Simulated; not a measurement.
# SrGaGe: the cost of one run

Method: DFT PBE, scalar-relativistic, plane waves, PAW.

1 further run of the same task is left out (it didn't finish).

## 1. The structure to begin with

It takes space group P6_3/mmc (No. 194, hexagonal). The conventional cell has a = 4.254 Å, b = 4.254 Å, c = 19.042 Å, α = 90.00°, β = 90.00°, γ = 120.00°. Sr (site symmetry -3m) is surrounded by 6 Ge at 3.26 Å and 6 Ga at 3.67 Å. Sr (site symmetry -6m2) is surrounded by 6 Ga at 3.19 Å and 6 Ge at 3.59 Å. Ga (site symmetry 3m) is surrounded by 3 Ge at 2.52 Å and 3 Sr at 3.19 Å. Ge (site symmetry 3m) is surrounded by 3 Ga at 2.52 Å and 3 Sr at 3.26 Å.

As a file:

```xyz
12
Lattice="4.2537 0.0000 0.0000 -2.1268 3.6838 0.0000 0.0000 0.0000 19.0421" Properties=species:S:1:pos:R:3 pbc="T T T"
Sr    0.0000    0.0000    0.0000
Sr    0.0000    0.0000    9.5211
Sr    0.0000    0.0000   14.2816
Sr    0.0000    0.0000    4.7605
Ga    2.1268    1.2279   16.3202
Ga    0.0000    2.4559    2.7219
Ga    0.0000    2.4559    6.7992
Ga    2.1268    1.2279   12.2430
Ge    2.1268    1.2279    7.3818
Ge    0.0000    2.4559   11.6604
Ge    0.0000    2.4559   16.9028
Ge    2.1268    1.2279    2.1393
```

This is candidate A: structure listed in a database for this formula (P6_3/mmc, No. 194).

(A quick probe on a coarse mesh, which set the mesh and smearing, is not shown.)

## 3. The relaxation (candidate A)

input.yaml

```yaml
crystal:
  lattice:
    - [4.2536977824, 0.0, 0.0]
    - [-2.1268488912, 3.6838103396, 0.0]
    - [0.0, 0.0, 19.0421419]
  atoms:
    - { symbol: Sr, position: [0.0, 0.0, 0.0] }
    - { symbol: Sr, position: [0.0, 0.0, 0.5] }
    - { symbol: Sr, position: [0.0, 0.0, 0.75] }
    - { symbol: Sr, position: [0.0, 0.0, 0.25] }
    - { symbol: Ga, position: [0.66666667, 0.33333333, 0.85705927] }
    - { symbol: Ga, position: [0.33333333, 0.66666667, 0.14294073] }
    - { symbol: Ga, position: [0.33333333, 0.66666667, 0.35705927] }
    - { symbol: Ga, position: [0.66666667, 0.33333333, 0.64294073] }
    - { symbol: Ge, position: [0.66666667, 0.33333333, 0.38765347] }
    - { symbol: Ge, position: [0.33333333, 0.66666667, 0.61234653] }
    - { symbol: Ge, position: [0.33333333, 0.66666667, 0.88765347] }
    - { symbol: Ge, position: [0.66666667, 0.33333333, 0.11234653] }
basis:
  ecutwfc: 420
kpoints:
  mp_grid: { grid: [12, 12, 2] }
hamiltonian:
  xc: pbe
scf:
  occupations: { method: gaussian, width: 0.1 }
output:
  forces: true
  stress: true
  eigenvalues: true
relax:
  adjacent_minimum: "off"
  f_tol: 0.01
  max_steps: 80
  cell: { stress_tol: 0.05 }
```

Command:

```sh
$ dft run input.yaml --threads 1 --pin off --max-ram 2560MiB --backend cpu --events-out ev --progress --plain --runs-dir out
```

**Question.** How long does this run take on 1 thread of Arm Neoverse V1, shared host, and how much memory does it need?

About 7.8 min, with a peak of 1 GiB.
